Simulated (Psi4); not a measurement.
# C2F6O (SMILES FC(F)(F)OC(F)(F)F) at BHLYP/def2-SVP, part 2 of 2

Psi4 1.11.

**3. The doublet cation at the same level**

File c2f6o.xyz:

```xyz
9
C2F6O
F      2.076690    -0.384510    -0.999750
C      0.777760    -0.429490    -0.791080
F      0.159870     0.303300    -1.706270
F      0.367380    -1.682330    -0.915040
O      0.570650     0.041580     0.479900
C     -0.682950     0.436400     0.870810
F     -0.666110     0.487120     2.186080
F     -0.980110     1.637760     0.399820
F     -1.623170    -0.409820     0.475530
```

File c2f6o.py:

```python
import psi4

psi4.set_memory('2200 MB')
psi4.set_num_threads(1)
psi4.set_output_file('c2f6o.out', False)

with open('c2f6o.xyz') as f:
    atoms = ''.join(f.readlines()[2:])
m = psi4.geometry('1 2\n' + atoms + 'symmetry c1\nno_reorient\nno_com')

psi4.set_options({
    'basis': 'def2-SVP',
    'reference': 'uks',
    'puream': True,
    'e_convergence': 1e-09,
    'd_convergence': 1e-08,
    'scf_type': 'pk',
    'dft_radial_points': 99,
    'dft_spherical_points': 590,
    'maxiter': 100,
})

energy_value, wavefunction = psi4.energy('bhhlyp', return_wfn=True)
print(f'total energy {energy_value:.8f} hartree = {energy_value * 27.211386:.5f} eV')
```

Launch:

```
$ python c2f6o.py
```

c2f6o.out:

```text
Psi4 1.11 release

   => Loading Basis Set <=

    Name: DEF2-SVP
    Role: ORBITAL
    Keyword: BASIS

         ---------------------------------------------------------
                                   SCF
                              UKS Reference
                        1 Threads,   2098 MiB Core
         ---------------------------------------------------------

  ==> Geometry <==

    Molecular point group: c1
    Full point group: C1

    Geometry (in Angstrom), charge = 1, multiplicity = 2:

       Center              X                  Y                   Z               Mass
    ------------   -----------------  -----------------  -----------------  -----------------
         F            2.076690000000    -0.384510000000    -0.999750000000    18.998403162730
         C            0.777760000000    -0.429490000000    -0.791080000000    12.000000000000
         F            0.159870000000     0.303300000000    -1.706270000000    18.998403162730
         F            0.367380000000    -1.682330000000    -0.915040000000    18.998403162730
         O            0.570650000000     0.041580000000     0.479900000000    15.994914619570
         C           -0.682950000000     0.436400000000     0.870810000000    12.000000000000
         F           -0.666110000000     0.487120000000     2.186080000000    18.998403162730
         F           -0.980110000000     1.637760000000     0.399820000000    18.998403162730
         F           -1.623170000000    -0.409820000000     0.475530000000    18.998403162730

  Running in c1 symmetry.

  Rotational constants: A =      0.09930  B =      0.03990  C =      0.03942 [cm^-1]
  Rotational constants: A =   2976.88111  B =   1196.23069  C =   1181.91597 [MHz]
  Nuclear repulsion =  565.577163654716742

  Charge       = 1
  Multiplicity = 2
  Electrons    = 73
  Nalpha       = 37
  Nbeta        = 36

  ==> Algorithm <==

  SCF Algorithm Type is PK.
  DIIS enabled.
  MOM disabled.
  Fractional occupation disabled.
  Guess Type is SAD.
  Energy threshold   = 1.00e-09
  Density threshold  = 1.00e-08
  Integral threshold = 1.00e-12

  ==> Primary Basis <==

  Basis Set: DEF2-SVP
    Blend: DEF2-SVP
    Number of shells: 54
    Number of basis functions: 126
    Number of Cartesian functions: 135
    Spherical Harmonics?: true
    Max angular momentum: 2

  ==> DFT Potential <==

   => LibXC <=

    Version 7.1.2

   => Composite Functional: BHANDHLYP <=

    BHandHLYP Hyb-GGA Exchange-Correlation Functional

    Defined through Gaussian implementation.

    Deriv               =              1
    GGA                 =           TRUE
    Meta                =          FALSE

    Exchange Hybrid     =           TRUE
    MP2 Hybrid          =          FALSE

   => Exchange Functionals <=

    0.5000         Becke 88

   => Exact (HF) Exchange <=

    0.5000               HF

   => Correlation Functionals <=

    1.0000   Lee, Yang & Parr

   => LibXC Density Thresholds  <==

    XC_HYB_GGA_XC_BHANDHLYP:  1.00E-15

   => Molecular Quadrature <=

    Radial Scheme          =       TREUTLER
    Pruning Scheme         =           NONE
    Nuclear Scheme         =       TREUTLER

    Blocking Scheme        =         OCTREE
    BS radius alpha        =              1
    Pruning alpha          =              1
    Radial Points          =             99
    Spherical Points       =            590
    Total Points           =         495012
    Total Blocks           =           3571
    Max Points             =            256
    Max Functions          =            121
    Weights Tolerance      =       1.00E-15

  ==> Integral Setup <==

  Using in-core PK algorithm.
   Calculation information:
      Number of atoms:                   9
      Number of AO shells:              54
      Number of primitives:            108
      Number of atomic orbitals:       135
      Number of basis functions:       126

      Integral cutoff                 1.00e-12
      Number of threads:                 1

  Performing in-core PK
  Using 64024002 doubles for integral storage.
  We computed 847213 shell quartets total.
  Whereas there are 1103355 unique shell quartets.

  ==> DiskJK: Disk-Based J/K Matrices <==

    J tasked:                  Yes
    K tasked:                  Yes
    wK tasked:                  No
    Memory [MiB]:             1416
    Schwarz Cutoff:          1E-12

  Cached 11.1% of DFT collocation blocks in 0.143 [GiB].

  Minimum eigenvalue in the overlap matrix is 8.0983996834E-03.
  Reciprocal condition number of the overlap matrix is 1.8071132932E-03.
    Using symmetric orthogonalization.

  ==> Pre-Iterations <==

  SCF Guess: Superposition of Atomic Densities via on-the-fly atomic UHF (no occupation information).

   -------------------------
    Irrep   Nso     Nmo
   -------------------------
     A        126     126
   -------------------------
    Total     126     126
   -------------------------

  ==> Iterations <==

                        Total Energy        Delta E     RMS |[F,P]|

   @UKS iter SAD:  -749.39182481665898   -7.49392e+02   0.00000e+00
   @UKS iter   1:  -748.86694292046502    5.24882e-01   6.34706e-03 ADIIS/DIIS
   @UKS iter   2:  -748.76993536805901    9.70076e-02   7.99648e-03 ADIIS/DIIS
   @UKS iter   3:  -749.10094342313937   -3.31008e-01   1.18657e-03 ADIIS/DIIS
   @UKS iter   4:  -749.10870987276769   -7.76645e-03   2.65882e-04 ADIIS/DIIS
   @UKS iter   5:  -749.11045414331625   -1.74427e-03   2.18696e-04 ADIIS/DIIS
   @UKS iter   6:  -749.11108902428941   -6.34881e-04   1.09930e-04 ADIIS/DIIS
   @UKS iter   7:  -749.11140135786718   -3.12334e-04   4.86729e-05 DIIS
   @UKS iter   8:  -749.11146902105520   -6.76632e-05   1.01501e-05 DIIS
   @UKS iter   9:  -749.11147326282264   -4.24177e-06   2.96139e-06 DIIS
   @UKS iter  10:  -749.11147343591347   -1.73091e-07   1.52103e-06 DIIS
   @UKS iter  11:  -749.11147345629820   -2.03847e-08   4.77251e-07 DIIS
   @UKS iter  12:  -749.11147346247242   -6.17422e-09   1.37555e-07 DIIS
   @UKS iter  13:  -749.11147346380551   -1.33309e-09   8.91982e-08 DIIS
   @UKS iter  14:  -749.11147346409552   -2.90015e-10   4.67416e-08 DIIS
   @UKS iter  15:  -749.11147346417420   -7.86713e-11   1.73619e-08 DIIS
   @UKS iter  16:  -749.11147346419034   -1.61435e-11   9.29476e-09 DIIS
  Energy and wave function converged.

  ==> Post-Iterations <==

   Electrons on quadrature grid:
      Nalpha   =   36.9999996939 ; deviation = -3.061e-07
      Nbeta    =   35.9999995117 ; deviation = -4.883e-07
      Ntotal   =   72.9999992056 ; deviation = -7.944e-07

   @Spin Contamination Metric:   6.047488780E-03
   @S^2 Expected:                7.500000000E-01
   @S^2 Observed:                7.560474888E-01
   @S   Expected:                5.000000000E-01
   @S   Observed:                5.000000000E-01

    Orbital Energies [Eh]
    ---------------------

    Alpha Occupied:

       1A    -25.645696     2A    -25.645617     3A    -25.638968
       4A    -25.638902     5A    -25.622206     6A    -25.622180
       7A    -20.264291     8A    -11.223669     9A    -11.223653
      10A     -1.816517    11A     -1.767158    12A     -1.676487
      13A     -1.672561    14A     -1.667398    15A     -1.659677
      16A     -1.658958    17A     -1.243860    18A     -1.079143
      19A     -1.072523    20A     -1.040763    21A     -1.032932
      22A     -0.984814    23A     -0.971595    24A     -0.944044
      25A     -0.932541    26A     -0.870194    27A     -0.859277
      28A     -0.851614    29A     -0.848405    30A     -0.841022
      31A     -0.826309    32A     -0.811903    33A     -0.808917
      34A     -0.806526    35A     -0.796757    36A     -0.785502
      37A     -0.785426

    Alpha Virtual:

      38A     -0.102436    39A     -0.078440    40A     -0.057676
      41A     -0.054292    42A     -0.010767    43A      0.017478
      44A      0.029161    45A      0.067955    46A      0.098969
      47A      0.171963    48A      0.191647    49A      0.215709
      50A      0.263132    51A      0.283065    52A      0.308572
      53A      0.429412    54A      0.659847    55A      0.692570
      56A      0.827952    57A      0.883033    58A      0.884679
      59A      0.914524    60A      0.940011    61A      0.947923
      62A      0.981325    63A      0.999358    64A      1.041318
      65A      1.043132    66A      1.115916    67A      1.158844
      68A      1.166616    69A      1.186971    70A      1.223928
      71A      1.255839    72A      1.258061    73A      1.282721
      74A      1.321887    75A      1.323762    76A      1.345136
      77A      1.345513    78A      1.393297    79A      1.465214
      80A      1.564619    81A      1.612053    82A      1.646580
      83A      1.668520    84A      1.700922    85A      1.701148
      86A      1.732352    87A      1.753851    88A      1.785327
      89A      1.805944    90A      1.898802    91A      2.014447
      92A      2.358161    93A      2.433278    94A      2.455051
      95A      2.776606    96A      2.851484    97A      2.852180
      98A      2.871852    99A      2.878566   100A      2.882438
     101A      2.889815   102A      2.892302   103A      2.896187
     104A      2.899501   105A      2.906124   106A      2.907492
     107A      2.911293   108A      2.912533   109A      2.920512
     110A      2.979404   111A      3.052789   112A      3.105633
     113A      3.117049   114A      3.134214   115A      3.298522
     116A      3.320590   117A      3.420576   118A      3.446428
     119A      3.466062   120A      3.504691   121A      3.584337
     122A      3.600656   123A      3.708711   124A      3.730976
     125A      3.748550   126A      3.757783

    Beta Occupied:

       1A    -25.642431     2A    -25.642353     3A    -25.637573
       4A    -25.637506     5A    -25.621625     6A    -25.621598
       7A    -20.235144     8A    -11.224829     9A    -11.224813
      10A     -1.795993    11A     -1.763528    12A     -1.665982
      13A     -1.662368    14A     -1.659137    15A     -1.656283
      16A     -1.615121    17A     -1.230759    18A     -1.066815
      19A     -1.037213    20A     -1.024429    21A     -0.996407
      22A     -0.977539    23A     -0.969937    24A     -0.930794
      25A     -0.859866    26A     -0.855227    27A     -0.844277
      28A     -0.837846    29A     -0.831524    30A     -0.817497
      31A     -0.815136    32A     -0.802990    33A     -0.796450
      34A     -0.795026    35A     -0.782515    36A     -0.782016

    Beta Virtual:

      37A     -0.570770    38A     -0.086252    39A     -0.075170
      40A     -0.054102    41A     -0.048516    42A      0.019059
      43A      0.019964    44A      0.029835    45A      0.075934
      46A      0.101524    47A      0.171817    48A      0.194847
      49A      0.218100    50A      0.264265    51A      0.284255
      52A      0.308169    53A      0.429851    54A      0.671153
      55A      0.754515    56A      0.835914    57A      0.886551
      58A      0.892721    59A      0.917374    60A      0.941481
      61A      0.951734    62A      0.986355    63A      1.001800
      64A      1.048574    65A      1.062135    66A      1.122630
      67A      1.161199    68A      1.169118    69A      1.190645
      70A      1.229147    71A      1.259428    72A      1.263139
      73A      1.284249    74A      1.323855    75A      1.326872
      76A      1.349976    77A      1.351382    78A      1.400299
      79A      1.465758    80A      1.567572    81A      1.616016
      82A      1.647495    83A      1.669409    84A      1.704439
      85A      1.715403    86A      1.734071    87A      1.755940
      88A      1.790794    89A      1.807183    90A      1.901523
      91A      2.016238    92A      2.423963    93A      2.479928
      94A      2.509396    95A      2.815243    96A      2.855212
      97A      2.855968    98A      2.876825    99A      2.882380
     100A      2.886526   101A      2.893542   102A      2.895641
     103A      2.899910   104A      2.901427   105A      2.908268
     106A      2.909242   107A      2.914281   108A      2.919861
     109A      2.923187   110A      2.982764   111A      3.059278
     112A      3.116193   113A      3.121132   114A      3.139318
     115A      3.301924   116A      3.324316   117A      3.424245
     118A      3.450537   119A      3.468006   120A      3.508391
     121A      3.588948   122A      3.604334   123A      3.711009
     124A      3.734600   125A      3.749691   126A      3.758896

    Final Occupation by Irrep:
              A
    DOCC [    36 ]
    SOCC [     1 ]
    NA   [    37 ]
    NB   [    36 ]

  @UKS Final Energy:  -749.11147346419034

   => Energetics <=

    Nuclear Repulsion Energy =            565.5771636547167418
    One-Electron Energy =               -2144.9773384013515169
    Two-Electron Energy =                 872.5429892710988042
    DFT Exchange-Correlation Energy =     -42.2542879886543616
    Empirical Dispersion Energy =           0.0000000000000000
    VV10 Nonlocal Energy =                  0.0000000000000000
    Total Energy =                       -749.1114734641903397

  UHF NO Occupations:
  HONO-2 :   35  A 1.9991760
  HONO-1 :   36  A 1.9985108
  HONO-0 :   37  A 1.0000000
  LUNO+0 :   38  A 0.0014892
  LUNO+1 :   39  A 0.0008240
  LUNO+2 :   40  A 0.0002534
  LUNO+3 :   41  A 0.0002313

Computation Completed

Properties will be evaluated at   0.000000,   0.000000,   0.000000 [a0]

Properties computed using the SCF density matrix

 Multipole Moments:

 ------------------------------------------------------------------------------------
     Multipole            Electronic (a.u.)      Nuclear  (a.u.)        Total (a.u.)
 ------------------------------------------------------------------------------------

 L = 1.  Multiply by 2.5417464519 to convert [e a0] to [Debye]
 Dipole X            :          1.9778830           -1.6156969            0.3621860
 Dipole Y            :          0.1439907           -0.1175788            0.0264119
 Dipole Z            :          1.6634803           -1.3588832            0.3045971
 Magnitude           :                                                    0.4739786

 ------------------------------------------------------------------------------------

	total time  =         51 seconds =       0.85 minutes
```

The script printed:

```text
total energy -749.11147346 hartree = -20384.36146 eV
```

It took 52 s on 1 thread of Intel Xeon Platinum 8375C at 2.90GHz (Ice Lake), shared host; peak memory 0.87 GiB.

**4. What came out**

This closing draws on all 2 parts.

Level: BHLYP/def2-SVP.

| quantity | value |
| --- | --- |
| singlet C2F6O: total energy | -749.64263 Eh |
| singlet C2F6O: dipole moment | 0.06 D |
| singlet C2F6O: HOMO energy | -13.38 eV |
| singlet C2F6O: LUMO energy | 5.37 eV |
| singlet C2F6O: HOMO–LUMO gap | 18.75 eV |
| doublet cation: total energy | -749.11147 Eh |
| doublet cation: HOMO energy (highest over α and β) | -21.28 eV |
| doublet cation: LUMO energy (lowest over α and β) | -15.53 eV |
| doublet cation: ⟨S²⟩ | 0.756 |
| vertical ionisation energy (to the doublet cation) | 14.454 eV |

**Reading.** Removing an electron at fixed nuclei costs 14.45 eV (1395 kJ/mol). −ε(HOMO) before ionisation, 13.38 eV, is 1.08 eV below this ionisation energy.
